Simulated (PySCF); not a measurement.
# CH5In (SMILES [CH3][InH2]), step by step

We compute an energy scan (MP2/ma-def2-SVP), then an energy scan (CCSD(T)/ma-def2-SVP) of CH5In. The job is set up through a Python script.

The results are computed with PySCF 2.14.0.

### 1 The system as given

The species is CH5In (7 atoms), meant as a singlet with charge 0. As SMILES, `[CH3][InH2]`. The shape is that of a PBE0-D4/def2-TZVP optimisation.

Bond lengths: C1–In2 2.153 Å, C1–H3 1.090 Å, C1–H4 1.093 Å, C1–H5 1.091 Å, In2–H6 1.730 Å, In2–H7 1.731 Å. Angles: C1–In2–H6 120.8°, C1–In2–H7 120.0°, In2–C1–H3 111.6°, In2–C1–H4 109.1°, In2–C1–H5 110.7°, H6–In2–H7 119.3°, H3–C1–H4 108.3°, H3–C1–H5 109.4°, H4–C1–H5 107.6°.

### 2 An energy scan at MP2/ma-def2-SVP (core potential, max memory mb 1860) (run 1)

The input, input.py:

```python
import numpy
from pyscf import gto, mp
from scipy.spatial.transform import Rotation

system = gto.Mole()
system.atom = [
    ('C', (-0.528500, -0.700600, -0.498600)),
    ('In', (0.594300, 0.783800, 0.584000)),
    ('H', (-1.415600, -1.012400, 0.052500)),
    ('H', (-0.848300, -0.280000, -1.455900)),
    ('H', (0.091200, -1.573000, -0.712000)),
    ('H', (-0.133500, 1.677000, 1.874900)),
    ('H', (2.240400, 1.105200, 0.155100)),
]
system.ecp = {'In': 'def2-svp'}
system.spin = 0
system.verbose = 3
system.basis = 'ma-def2-svp'
system.max_memory = 1860
system.build()

x0 = system.atom_coords(unit='angstrom')
axis = x0[0] - x0[1]
r0 = -18.017  # dihedral 6-2-1-3 of the start, degrees
axis /= numpy.linalg.norm(axis)
dm = None
scan, good = [], []
for r in [0, 20, 40, 60, 80, 100, 120, 140, 160, 180]:
    xyz = x0.copy()
    xyz[[0, 2, 3, 4]] = Rotation.from_rotvec(axis * numpy.radians(r - r0)).apply(x0[[0, 2, 3, 4]] - x0[0]) + x0[0]
    system.set_geom_(xyz, unit='angstrom')
    hf = system.RHF()
    hf.kernel(dm0=dm)
    dm = hf.make_rdm1()
    pt = mp.MP2(hf, frozen=5).run()
    e_final = pt.e_tot
    scan.append((r, e_final))
    good.append(hf.converged)
    print('dihedral = %.1f deg   E = %.8f Eh   converged: %s' % (r, e_final, good[-1]))

e0 = min(e for r, e in scan)
print('angle   E - Emin (kcal/mol)')
for r, e in scan:
    print('%6.3f %10.3f' % (r, (e - e0) * 627.5095))
```

Started as:

```
$ OMP_NUM_THREADS=1 python input.py
```

The program printed:

```text
converged SCF energy = -229.903559223385
E(RMP2) = -230.114121116177  E_corr = -0.210561892792197
E(SCS-RMP2) = -230.115655095613  E_corr = -0.212095872228141
dihedral = 0.0 deg   E = -230.11412112 Eh   converged: True
converged SCF energy = -229.903489275836
E(RMP2) = -230.114044242778  E_corr = -0.210554966941798
E(SCS-RMP2) = -230.115579899837  E_corr = -0.212090624000622
dihedral = 20.0 deg   E = -230.11404424 Eh   converged: True
converged SCF energy = -229.903408584378
E(RMP2) = -230.113954891225  E_corr = -0.21054630684646
E(SCS-RMP2) = -230.115492465244  E_corr = -0.212083880865794
dihedral = 40.0 deg   E = -230.11395489 Eh   converged: True
converged SCF energy = -229.903355335869
E(RMP2) = -230.113896579399  E_corr = -0.210541243530455
E(SCS-RMP2) = -230.115435452904  E_corr = -0.212080117034784
dihedral = 60.0 deg   E = -230.11389658 Eh   converged: True
converged SCF energy = -229.903352480138
E(RMP2) = -230.113894008909  E_corr = -0.210541528770024
E(SCS-RMP2) = -230.115432944898  E_corr = -0.212080464759153
dihedral = 80.0 deg   E = -230.11389401 Eh   converged: True
converged SCF energy = -229.903400604612
E(RMP2) = -230.11394745466  E_corr = -0.210546850047966
E(SCS-RMP2) = -230.115485185885  E_corr = -0.212084581272826
dihedral = 100.0 deg   E = -230.11394745 Eh   converged: True
converged SCF energy = -229.90347499641
E(RMP2) = -230.114029176988  E_corr = -0.210554180577062
E(SCS-RMP2) = -230.115564971708  E_corr = -0.21208997529705
dihedral = 120.0 deg   E = -230.11402918 Eh   converged: True
converged SCF energy = -229.903537904812
E(RMP2) = -230.114098289042  E_corr = -0.210560384229899
E(SCS-RMP2) = -230.115632319773  E_corr = -0.212094414960496
dihedral = 140.0 deg   E = -230.11409829 Eh   converged: True
converged SCF energy = -229.903560698779
E(RMP2) = -230.114125589407  E_corr = -0.210564890628184
E(SCS-RMP2) = -230.115658925807  E_corr = -0.212098227027892
dihedral = 160.0 deg   E = -230.11412559 Eh   converged: True
converged SCF energy = -229.903534218459
E(RMP2) = -230.114099111614  E_corr = -0.210564893154189
E(SCS-RMP2) = -230.11563308264  E_corr = -0.212098864180514
dihedral = 180.0 deg   E = -230.11409911 Eh   converged: True
angle   E - Emin (kcal/mol)
 0.000      0.003
20.000      0.051
40.000      0.107
60.000      0.144
80.000      0.145
100.000      0.112
120.000      0.060
140.000      0.017
160.000      0.000
180.000      0.017
```

It took 11 s on 1 thread of Intel Xeon at 2.50GHz (Skylake/Cascade Lake), shared host; peak memory 0.15 GiB.

The scan, from its lowest point:

```
H6–In2–C1–H3 (°)  energy (kJ/mol)
           0.000              0.0
          20.000              0.2
          40.000              0.4
          60.000              0.6
          80.000              0.6
         100.000              0.5
         120.000              0.3
         140.000              0.1
         160.000              0.0
         180.000              0.1
```

### 3 An energy scan at CCSD(T)/ma-def2-SVP (core potential, max memory mb 1860) (run 2)

The input, mol.xyz:

```xyz
7

C     -0.528500    -0.700600    -0.498600
In     0.594300     0.783800     0.584000
H     -1.415600    -1.012400     0.052500
H     -0.848300    -0.280000    -1.455900
H      0.091200    -1.573000    -0.712000
H     -0.133500     1.677000     1.874900
H      2.240400     1.105200     0.155100
```

The input, calc.py:

```python
import numpy
from pyscf import gto, cc
from scipy.spatial.transform import Rotation

mol = gto.M(
    atom='mol.xyz',
    basis='ma-def2-svp',
    ecp={'In': 'def2-svp'},
    max_memory=1860,
    verbose=3,
    charge=0,
)

x0 = mol.atom_coords(unit='angstrom')
axis = x0[0] - x0[1]
r0 = -18.017  # dihedral 6-2-1-3 of the start, degrees
axis /= numpy.linalg.norm(axis)

scan, good = [], []
for r in [0, 20, 40, 60, 80, 100, 120, 140, 160, 180]:
    xyz = x0.copy()
    xyz[[0, 2, 3, 4]] = Rotation.from_rotvec(axis * numpy.radians(r - r0)).apply(x0[[0, 2, 3, 4]] - x0[0]) + x0[0]
    mol.set_geom_(xyz, unit='angstrom')
    mf = mol.RHF()
    mf.kernel()
    mycc = cc.CCSD(mf, frozen=5)
    mycc.kernel()
    e_t = mycc.ccsd_t()
    energy = mycc.e_tot + e_t
    scan.append((r, energy))
    good.append(mf.converged and mycc.converged)
    print('dihedral = %.1f deg   E = %.8f Eh   converged: %s' % (r, energy, good[-1]))

e0 = min(e for r, e in scan)
print('angle   E - Emin (kcal/mol)')
for r, e in scan:
    print('%6.3f %10.3f' % (r, (e - e0) * 627.5095))
```

Started as:

```
$ OMP_NUM_THREADS=1 python calc.py
```

The program printed:

```text
converged SCF energy = -229.903559223385
E(CCSD) = -230.1470221137711  E_corr = -0.2434628903860659
CCSD(T) correction = -0.00675569158382171
dihedral = 0.0 deg   E = -230.15377781 Eh   converged: True
converged SCF energy = -229.903489275833
E(CCSD) = -230.1469461820901  E_corr = -0.2434569062567881
CCSD(T) correction = -0.00675460493994974
dihedral = 20.0 deg   E = -230.15370079 Eh   converged: True
converged SCF energy = -229.903408584376
E(CCSD) = -230.1468579466932  E_corr = -0.2434493623173197
CCSD(T) correction = -0.00675318429231199
dihedral = 40.0 deg   E = -230.15361113 Eh   converged: True
converged SCF energy = -229.903355335867
E(CCSD) = -230.1468003577477  E_corr = -0.2434450218802135
CCSD(T) correction = -0.00675226141969585
dihedral = 60.0 deg   E = -230.15355262 Eh   converged: True
converged SCF energy = -229.903352480136
E(CCSD) = -230.1467978390867  E_corr = -0.2434453589510737
CCSD(T) correction = -0.0067523375824902
dihedral = 80.0 deg   E = -230.15355018 Eh   converged: True
converged SCF energy = -229.903400604609
E(CCSD) = -230.1468506863766  E_corr = -0.2434500817676209
CCSD(T) correction = -0.00675325081138063
dihedral = 100.0 deg   E = -230.15360394 Eh   converged: True
converged SCF energy = -229.903474996406
E(CCSD) = -230.146931479809  E_corr = -0.2434564834027695
CCSD(T) correction = -0.00675445982915202
dihedral = 120.0 deg   E = -230.15368594 Eh   converged: True
converged SCF energy = -229.903537904809
E(CCSD) = -230.1469998017316  E_corr = -0.2434618969225133
CCSD(T) correction = -0.00675548056953139
dihedral = 140.0 deg   E = -230.15375528 Eh   converged: True
converged SCF energy = -229.903560698776
E(CCSD) = -230.1470267877767  E_corr = -0.243466089000598
CCSD(T) correction = -0.00675598228065238
dihedral = 160.0 deg   E = -230.15378277 Eh   converged: True
converged SCF energy = -229.903534218458
E(CCSD) = -230.1470005213836  E_corr = -0.2434663029257671
CCSD(T) correction = -0.00675571468373916
dihedral = 180.0 deg   E = -230.15375624 Eh   converged: True
angle   E - Emin (kcal/mol)
 0.000      0.003
20.000      0.051
40.000      0.108
60.000      0.144
80.000      0.146
100.000      0.112
120.000      0.061
140.000      0.017
160.000      0.000
180.000      0.017
```

Wall time 1.8 min (1 thread of Intel Xeon at 2.50GHz (Skylake/Cascade Lake), shared host); peak memory 0.2 GiB.

The scan, from its lowest point:

```
H6–In2–C1–H3 (°)  energy (kJ/mol)
           0.000              0.0
          20.000              0.2
          40.000              0.5
          60.000              0.6
          80.000              0.6
         100.000              0.5
         120.000              0.3
         140.000              0.1
         160.000              0.0
         180.000              0.1
```
